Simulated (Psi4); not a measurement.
**triplet IBr at 4 levels**

Aim: a comparison of 4 runs (U-wB97M-V/def2-TZVP, U-wB97X/def2-TZVP, UB2PLYP/def2-TZVP, UCAM-B3LYP/def2-TZVP) of triplet IBr. 

Program for the calculation: Psi4 1.11.

2 further runs of the same task are left out: 2 that didn't finish.

**1. The molecule**

IBr: 2 atoms, total charge 0, spin state triplet. SMILES of the parent species: `BrI`. Geometry: relaxed at PBE0-D4/def2-TZVP. That shape belongs to the parent species and isn't relaxed for this state.

Bond lengths: Br1–I2 2.464 Å.

**2. A single-point energy at U-wB97M-V/def2-TZVP (core potential) (run 1)**

File calc.py:

```python
import psi4

psi4.set_memory('2200 MB')
psi4.set_num_threads(1)
psi4.core.set_output_file('bri.out', False)

mol = psi4.geometry("""
0 3
Br
I 1 2.46375
symmetry c1
no_reorient
no_com
""")

psi4.set_options({
    'basis': 'def2-TZVP',
    'reference': 'uks',
    'puream': True,
    'e_convergence': 1e-09,
    'd_convergence': 1e-08,
    'scf_type': 'pk',
    'dft_radial_points': 99,
    'dft_spherical_points': 590,
    'maxiter': 100,
})

e_tot, wfn = psi4.energy('wb97m-v', return_wfn=True)
print('E =', round(e_tot, 9))
```

Launch:

```sh
python calc.py
```

bri.out:

```text
[...]
    !!!  WARNING: ECP capability is in beta. Please check occupations closely.  !!!
[...]
  Running in c1 symmetry.
[...]
  Nuclear repulsion =  187.937111856418056
[...]
  Multiplicity = 3
[...]
  Nalpha       = 31
  Nbeta        = 29
[...]
    Number of basis functions: 98
[...]
   @UKS iter   1: -2871.25579218759776   -3.77240e+00   1.54695e-02 DIIS/ADIIS
[...]
   @UKS iter  14: -2871.62816079333652   -1.63709e-11   5.64080e-09 DIIS
[...]
   @S^2 Observed:                2.007344613E+00
[...]
  @UKS Final Energy: -2871.62816079333652
   => Energetics <=
    Nuclear Repulsion Energy =            187.9371118564180563
    One-Electron Energy =               -4474.8309038168590632
    Two-Electron Energy =                1503.8222102623485625
    DFT Exchange-Correlation Energy =     -88.7980325957973520
    Empirical Dispersion Energy =           0.0000000000000000
    VV10 Nonlocal Energy =                  0.2414535005535081
    Total Energy =                      -2871.6281607933365194
[...]
 Multipole Moments:
 ------------------------------------------------------------------------------------
     Multipole            Electronic (a.u.)      Nuclear  (a.u.)        Total (a.u.)
 ------------------------------------------------------------------------------------
 L = 1.  Multiply by 2.5417464519 to convert [e a0] to [Debye]
 Dipole X            :          0.0000001            0.0000000            0.0000001
 Dipole Y            :         -0.0000000            0.0000000           -0.0000000
 Dipole Z            :         56.3322270          -55.8431594            0.4890676
 Magnitude           :                                                    0.4890676
[...]
```

Standard output:

```text
E = -2871.628160793
```

Wall time 36 s (1 thread of Intel Xeon Platinum 8259CL at 2.50GHz (Skylake/Cascade Lake), shared host); peak memory 1.1 GiB.

**3. Energy and gradient at U-wB97X/def2-TZVP (core potential) (run 2)**

File bri.xyz:

```xyz
2
BrI
Br     0.000000     0.000000    -0.002890
I      0.000000     0.000000     2.460860
```

File run.py:

```python
import psi4

psi4.set_memory('2200 MB')
psi4.set_num_threads(1)
psi4.set_output_file('psi4.out', False)

with open('bri.xyz') as f:
    atoms = ''.join(f.readlines()[2:])
molecule = psi4.geometry('0 3\n' + atoms + 'symmetry c1\nno_reorient\nno_com')

options = {'basis': 'def2-TZVP', 'reference': 'uks', 'puream': True, 'e_convergence': 1e-09, 'd_convergence': 1e-08, 'scf_type': 'pk', 'dft_radial_points': 99, 'dft_spherical_points': 590, 'maxiter': 100}
psi4.set_options(options)

e_tot, wfn = psi4.gradient("wb97x", molecule=molecule, return_wfn=True)
print('gradient / Eh bohr^-1')
print(e_tot.np.round(6))
print(f'energy = {wfn.energy():.10f} Eh')
for k, v in sorted(psi4.core.scalar_variables().items()):
    print(f'{k:45s} {v:18.10f}')
```

Launch:

```sh
python run.py
```

psi4.out:

```text
[...]
    !!!  WARNING: ECP capability is in beta. Please check occupations closely.  !!!
[...]
  Running in c1 symmetry.
[...]
  Nuclear repulsion =  187.937111856418085
[...]
  Multiplicity = 3
[...]
  Nalpha       = 31
  Nbeta        = 29
[...]
    Number of basis functions: 98
[...]
   @UKS iter   1: -2871.48862317678959   -3.78895e+00   1.56148e-02 DIIS/ADIIS
[...]
   @UKS iter  14: -2871.86597099327719   -1.00044e-11   7.68300e-09 DIIS
[...]
   @S^2 Observed:                2.010399579E+00
[...]
  @UKS Final Energy: -2871.86597099327719
   => Energetics <=
    Nuclear Repulsion Energy =            187.9371118564180847
    One-Electron Energy =               -4474.7197497605984609
    Two-Electron Energy =                1502.9189588871672640
    DFT Exchange-Correlation Energy =     -88.0022919762637343
    Empirical Dispersion Energy =           0.0000000000000000
    VV10 Nonlocal Energy =                  0.0000000000000000
    Total Energy =                      -2871.8659709932771875
[...]
  -Total Gradient:
     Atom            X                  Y                   Z
    ------   -----------------  -----------------  -----------------
       1        0.000000000002     0.000000000033     0.074068216530
       2       -0.000000000001    -0.000000000051    -0.074660469238
[...]
```

On the terminal:

```text
gradient / Eh bohr^-1
[[ 0.        0.        0.074068]
 [-0.       -0.       -0.07466 ]]
energy = -2871.8659709933 Eh
CURRENT ENERGY                                  -2871.8659709933
CURRENT REFERENCE ENERGY                        -2871.8659709933
DD SOLVATION ENERGY                                 0.0000000000
DFT FUNCTIONAL TOTAL ENERGY                     -2871.8659709933
DFT TOTAL ENERGY                                -2871.8659709933
DFT VV10 ENERGY                                     0.0000000000
DFT XC ENERGY                                     -88.0022919763
GRID ELECTRONS ALPHA                               30.9999995785
GRID ELECTRONS BETA                                28.9999995956
GRID ELECTRONS TOTAL                               59.9999991740
NUCLEAR REPULSION ENERGY                          187.9371118564
ONE-ELECTRON ENERGY                             -4474.7197497606
PCM POLARIZATION ENERGY                             0.0000000000
PE ENERGY                                           0.0000000000
SCF ITERATION ENERGY                            -2871.8659709933
SCF ITERATIONS                                     14.0000000000
SCF TOTAL ENERGY                                -2871.8659709933
TWO-ELECTRON ENERGY                              1502.9189588872
XC GRID RADIAL POINTS                              99.0000000000
XC GRID SPHERICAL POINTS                          590.0000000000
XC GRID TOTAL POINTS                           105061.0000000000
```

Wall time 44 s (1 thread of Intel Xeon Platinum 8259CL at 2.50GHz (Skylake/Cascade Lake), shared host); peak memory 0.74 GiB.

Run 3 isn't shown in full; the table further down has it.

**4. Energy and forces at UCAM-B3LYP/def2-TZVP (core potential) (run 4)**

File run.py:

```python
import psi4

psi4.set_memory(2200000000)
psi4.set_num_threads(1)
psi4.core.set_output_file('run.log', False)

molecule = psi4.geometry("""
0 3
Br     0.000000     0.000000    -0.002890
I      0.000000     0.000000     2.460860
symmetry c1
no_reorient
no_com
""")

psi4.set_options({
    'basis': 'def2-TZVP',
    'reference': 'uks',
    'puream': True,
    'e_convergence': 1e-09,
    'd_convergence': 1e-08,
    'scf_type': 'pk',
    'dft_radial_points': 99,
    'dft_spherical_points': 590,
    'maxiter': 100,
})

result, w = psi4.gradient('cam-b3lyp', return_wfn=True)
psi4.oeprop(w, 'LOWDIN_CHARGES', 'MULLIKEN_CHARGES', 'DIPOLE', title='CAM-B3LYP')
print('gradient / Eh bohr^-1')
print(result.np.round(6))
print(f'energy = {w.energy():.10f} Eh')
```

Launch:

```sh
python run.py
```

run.log:

```text
[...]
    !!!  WARNING: ECP capability is in beta. Please check occupations closely.  !!!
[...]
  Running in c1 symmetry.
[...]
  Nuclear repulsion =  187.937111856418085
[...]
  Multiplicity = 3
[...]
  Nalpha       = 31
  Nbeta        = 29
[...]
    Number of basis functions: 98
[...]
   @UKS iter   1: -2871.51837647590946   -3.60779e+00   1.58737e-02 ADIIS/DIIS
[...]
   @UKS iter  13: -2871.92200565746771   -1.15961e-10   9.03302e-09 DIIS
[...]
   @S^2 Observed:                2.007355909E+00
[...]
  @UKS Final Energy: -2871.92200565746771
   => Energetics <=
    Nuclear Repulsion Energy =            187.9371118564180847
    One-Electron Energy =               -4474.6317204752067482
    Two-Electron Energy =                1502.5390342258526744
    DFT Exchange-Correlation Energy =     -87.7664312645312350
    Empirical Dispersion Energy =           0.0000000000000000
    VV10 Nonlocal Energy =                  0.0000000000000000
    Total Energy =                      -2871.9220056574677074
[...]
  -Total Gradient:
     Atom            X                  Y                   Z
    ------   -----------------  -----------------  -----------------
       1        0.000000000000     0.000000000016     0.075601579784
       2       -0.000000000001    -0.000000000017    -0.075601615885
[...]
  Mulliken Charges: (a.u.)
   Center  Symbol    Alpha    Beta     Spin     Total
       1    BR    17.95798 17.18854  0.76944 -0.14652
       2     I    13.04202 11.81146  1.23056  0.14652
   Total alpha = 31.00000, Total beta = 29.00000, Total charge =  0.00000
  Lowdin Charges: (a.u.)
   Center  Symbol    Alpha    Beta     Spin     Total
       1    BR    17.94175 17.15979  0.78195 -0.10154
       2     I    13.05825 11.84021  1.21805  0.10154
  Total alpha = 31.00000, Total beta = 29.00000, Total charge = -0.00000
```

On the terminal:

```text
gradient / Eh bohr^-1
[[ 0.        0.        0.075602]
 [-0.       -0.       -0.075602]]
energy = -2871.9220056575 Eh
```

Run time: 44 s. Hardware: 1 thread of Intel Xeon Platinum 8259CL at 2.50GHz (Skylake/Cascade Lake), shared host; peak memory 0.74 GiB.

**5. The series**

```csv
run,level,task,frozen core orbitals,energy (Eh),dipole moment (D),HOMO energy (eV),LUMO energy (eV),wall time
1,U-wB97M-V/def2-TZVP (core potential),energy,0,-2871.628161,1.24,-7.61,-3.63,36 s
2,U-wB97X/def2-TZVP (core potential),gradient,0,-2871.865971,1.17,-7.77,-3.63,44 s
3,"UB2PLYP/def2-TZVP (core potential, density fitting for correlation)",energy,13,-2871.242590,–,-6.58,-4.36,13 s
4,UCAM-B3LYP/def2-TZVP (core potential),gradient,0,-2871.922006,1.06,-6.86,-4.57,44 s
```

**6. What came out**

| quantity | value |
| --- | --- |
| run 4: total energy | -2871.92201 Eh |
| run 4: dipole moment | 1.06 D |
| run 4: HOMO energy (highest over α and β) | -6.86 eV |
| run 4: LUMO energy (lowest over α and β) | -4.57 eV |
| run 4: ⟨S²⟩ | 2.007 |
| run 4: largest force on an atom | 3.888 eV/Å |

What this shows: Over runs 1, 2, 4 the dipole moment (its size) runs from 1.06 D (UCAM-B3LYP/def2-TZVP) to 1.24 D (U-wB97M-V/def2-TZVP). Totals of different functionals can't be ranked against each other. All runs together took 2.3 min, the longest 44 s.
